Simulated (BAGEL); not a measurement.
# SiNH3ClO (SMILES [NH][SiH](O)Cl) at UHF/def2-SVP (density fitting with qzvpp-jkfit)

What is the energy change on altering one bond length of SiNH3ClO at UHF/def2-SVP (density fitting with qzvpp-jkfit)? 

Program for the calculation: BAGEL 1.2.2.

2 further runs of the same task are left out: 1 that didn't finish, 1 set aside as unsound or not needed. Runs told in other sessions of the task aren't counted.

## 1. Starting point

SiNH3ClO has 7 atoms, charge 0, and is taken as a doublet. As SMILES, `[NH][SiH](O)Cl`. The coordinates come from a PBE0-D4/def2-TZVP relaxation. This is one conformer, not always the lowest.

Bond lengths: N1–Si2 1.738 Å, Si2–O3 1.624 Å, Si2–Cl4 2.056 Å, N1–H5 1.022 Å, Si2–H6 1.475 Å, O3–H7 0.960 Å. Angles: N1–Si2–O3 110.0°, N1–Si2–Cl4 103.5°, O3–Si2–Cl4 112.0°, N1–Si2–H6 116.4°, O3–Si2–H6 106.1°, Cl4–Si2–H6 109.1°, Si2–N1–H5 114.8°, Si2–O3–H7 118.0°.

## 2. A single-point energy at UHF/def2-SVP (density fitting with qzvpp-jkfit)

input.json reads:

```json
{ "bagel": [

{
  "title": "molecule",
  "basis": "svp",
  "df_basis": "qzvpp-jkfit",
  "angstrom": true,
  "geometry": [
    { "atom": "N", "xyz": [   -0.309900,    1.111500,   -0.879100 ] },
    { "atom": "Si", "xyz": [   -0.073900,   -0.114300,    0.330400 ] },
    { "atom": "O", "xyz": [    1.465600,   -0.630300,    0.304800 ] },
    { "atom": "Cl", "xyz": [   -1.390000,   -1.593900,   -0.221000 ] },
    { "atom": "H", "xyz": [   -1.151500,    1.677300,   -0.756300 ] },
    { "atom": "H", "xyz": [   -0.348600,    0.280200,    1.724700 ] },
    { "atom": "H", "xyz": [    1.869600,   -0.798400,   -0.549200 ] }
  ]
},
{ "title": "uhf", "nopen": 1 },
{ "title": "print", "file": "orbitals.molden", "orbitals": true }

]}
```

On the command line:

```
$ BAGEL_NUM_THREADS=1 BAGEL input.json > input.out
```

The program printed:

```text
* using 1 threads per process

  ===============================================================
  ===============================================================

  *** Geometry ***

  { "atom" : "N", "xyz" : [     -0.585626,      2.100431,     -1.661258 ] },
  { "atom" : "Si", "xyz" : [     -0.139651,     -0.215996,      0.624366 ] },
  { "atom" : "O", "xyz" : [      2.769583,     -1.191094,      0.575989 ] },
  { "atom" : "Cl", "xyz" : [     -2.626719,     -3.012034,     -0.417629 ] },
  { "atom" : "H", "xyz" : [     -2.176020,      3.169638,     -1.429200 ] },
  { "atom" : "H", "xyz" : [     -0.658759,      0.529501,      3.259211 ] },
  { "atom" : "H", "xyz" : [      3.533032,     -1.508757,     -1.037838 ] },

  Number of auxiliary basis functions:      464

  Since a DF basis is specified, we compute 2- and 3-index integrals:
    o Being stored without compression. Storage requirement is 0.023 GB

  Number of basis functions:       79
  Number of electrons      :       49

    * METHOD: MOLECULE                             0.15

  *** Open-shell HF ***

  === Nuclear Repulsion ===
   216.9330652854

      * DIIS with orbital gradients will be used.

  === UHF iteration (svp) ===
      0       -878.98123531          0.04073471           0.08
      1       -879.15037264          0.02493273           0.08
      2       -879.20197517          0.01468980           0.08
      3       -879.22565706          0.00137797           0.08
      4       -879.22641333          0.00060488           0.09
      5       -879.22663333          0.00026990           0.09
      6       -879.22673670          0.00022052           0.09
      7       -879.22683683          0.00018463           0.09
      8       -879.22695777          0.00012785           0.09
      9       -879.22703658          0.00005732           0.09
     10       -879.22705494          0.00002630           0.09
     11       -879.22705896          0.00001469           0.09
     12       -879.22706037          0.00000730           0.09
     13       -879.22706066          0.00000296           0.09
     14       -879.22706066          0.00000169           0.09
     15       -879.22706067          0.00000128           0.09
     16       -879.22706067          0.00000104           0.09
     17       -879.22706068          0.00000087           0.09
     18       -879.22706068          0.00000070           0.09
     19       -879.22706068          0.00000043           0.09
     20       -879.22706068          0.00000022           0.09
     21       -879.22706068          0.00000014           0.09
     22       -879.22706068          0.00000008           0.09
     23       -879.22706068          0.00000004           0.09
     24       -879.22706068          0.00000002           0.09
     25       -879.22706068          0.00000002           0.09
     26       -879.22706068          0.00000001           0.09
     27       -879.22706068          0.00000001           0.09
     28       -879.22706068          0.00000001           0.09
     29       -879.22706068          0.00000001           0.09
    * SCF iteration converged.

    * S^2 (UHF) is 0.7572

    * Permanent dipole moment:
           (    0.076473,    -0.494930,     0.050371) a.u.

    * METHOD: UHF                                  2.72

    * METHOD: PRINT                                0.01

  ===============================================================
```

Wall time 3.3 s (1 thread of Arm Neoverse V2, shared host); peak memory 0.11 GiB.

## 3. The distorted shape

job.json reads:

```json
{ "bagel": [

{
  "title": "molecule",
  "basis": "svp",
  "df_basis": "qzvpp-jkfit",
  "angstrom": true,
  "geometry": [
    { "atom": "N", "xyz": [       0.110918,       0.828588,      -0.940503 ] },
    { "atom": "Si", "xyz": [       0.346918,      -0.397212,       0.268997 ] },
    { "atom": "O", "xyz": [       1.886418,      -0.913212,       0.243397 ] },
    { "atom": "Cl", "xyz": [      -0.969182,      -1.876812,      -0.282403 ] },
    { "atom": "H", "xyz": [      -1.151500,       1.677300,      -0.756300 ] },
    { "atom": "H", "xyz": [       0.072218,      -0.002712,       1.663297 ] },
    { "atom": "H", "xyz": [       2.290418,      -1.081312,      -0.610603 ] }
  ]
},

{
  "title": "uhf",
  "nopen": 1
},

{
  "title": "print",
  "file": "orbitals.molden",
  "orbitals": true
}

]}
```

On the command line:

```
$ BAGEL_NUM_THREADS=1 BAGEL job.json > job.out
```

The program printed:

```text
* using 1 threads per process

  ===============================================================
  ===============================================================

  *** Geometry ***

  { "atom" : "N", "xyz" : [      0.209605,      1.565804,     -1.777293 ] },
  { "atom" : "Si", "xyz" : [      0.655580,     -0.750622,      0.508331 ] },
  { "atom" : "O", "xyz" : [      3.564813,     -1.725721,      0.459954 ] },
  { "atom" : "Cl", "xyz" : [     -1.831489,     -3.546661,     -0.533664 ] },
  { "atom" : "H", "xyz" : [     -2.176020,      3.169638,     -1.429200 ] },
  { "atom" : "H", "xyz" : [      0.136472,     -0.005125,      3.143176 ] },
  { "atom" : "H", "xyz" : [      4.328263,     -2.043384,     -1.153872 ] },

  Number of auxiliary basis functions:      464

  Since a DF basis is specified, we compute 2- and 3-index integrals:
    o Being stored without compression. Storage requirement is 0.023 GB

  Number of basis functions:       79
  Number of electrons      :       49

    * METHOD: MOLECULE                             0.15

  *** Open-shell HF ***

  === Nuclear Repulsion ===
   214.9056157618

      * DIIS with orbital gradients will be used.

  === UHF iteration (svp) ===
      0       -878.91188762          0.03916829           0.09
      1       -879.05695987          0.02446871           0.09
      2       -879.10369074          0.01532111           0.09
      3       -879.13021533          0.00117836           0.09
      4       -879.13134786          0.00042244           0.08
      5       -879.13184422          0.00019918           0.09
      6       -879.13246366          0.00014424           0.08
      7       -879.13306718          0.00012835           0.09
      8       -879.13414029          0.00011725           0.09
      9       -879.13528672          0.00011628           0.09
     10       -879.13542865          0.00010988           0.09
     11       -879.13701836          0.00012606           0.09
     12       -879.13771076          0.00009092           0.09
     13       -879.13831195          0.00008336           0.09
     14       -879.13832206          0.00004404           0.09
     15       -879.13834995          0.00003277           0.09
     16       -879.13838954          0.00002694           0.09
     17       -879.13837191          0.00002229           0.09
     18       -879.13839038          0.00001506           0.09
     19       -879.13839222          0.00000972           0.09
     20       -879.13839265          0.00000480           0.09
     21       -879.13839289          0.00000207           0.09
     22       -879.13839290          0.00000145           0.09
     23       -879.13839292          0.00000096           0.09
     24       -879.13839294          0.00000078           0.09
     25       -879.13839297          0.00000032           0.09
     26       -879.13839297          0.00000017           0.09
     27       -879.13839297          0.00000011           0.09
     28       -879.13839297          0.00000007           0.09
     29       -879.13839297          0.00000005           0.09
     30       -879.13839297          0.00000004           0.09
     31       -879.13839297          0.00000003           0.09
     32       -879.13839297          0.00000002           0.09
     33       -879.13839297          0.00000001           0.09
     34       -879.13839297          0.00000001           0.09
    * SCF iteration converged.

    * S^2 (UHF) is 1.0547

    * Permanent dipole moment:
           (   -0.055666,    -0.358831,     0.024711) a.u.

    * METHOD: UHF                                  3.14

    * METHOD: PRINT                                0.01

  ===============================================================
```

Run time: 3.6 s. Hardware: 1 thread of Arm Neoverse V2, shared host; peak memory 0.11 GiB.

## 4. Summary of results

Level: UHF/def2-SVP (density fitting with qzvpp-jkfit).

```
                                                         quantity          value
                                        first shape: total energy  -879.22706 Eh
                                       first shape: dipole moment         1.28 D
                                                first shape: ⟨S²⟩          0.757
                                    distorted shape: total energy  -879.13839 Eh
                                   distorted shape: dipole moment         0.93 D
                                            distorted shape: ⟨S²⟩          1.055
energy change with the N1–H5 bond stretched from 1.022 to 1.532 Å       2.413 eV
```

What this shows: With the N1–H5 bond stretched from 1.022 to 1.532 Å the energy rises by 2.41 eV (56 kcal/mol). The first shape isn't relaxed at this level, so the change isn't measured from a minimum. ⟨S²⟩ (distorted shape) is 1.05 where a pure doublet has 0.75: the reference is spin-contaminated.
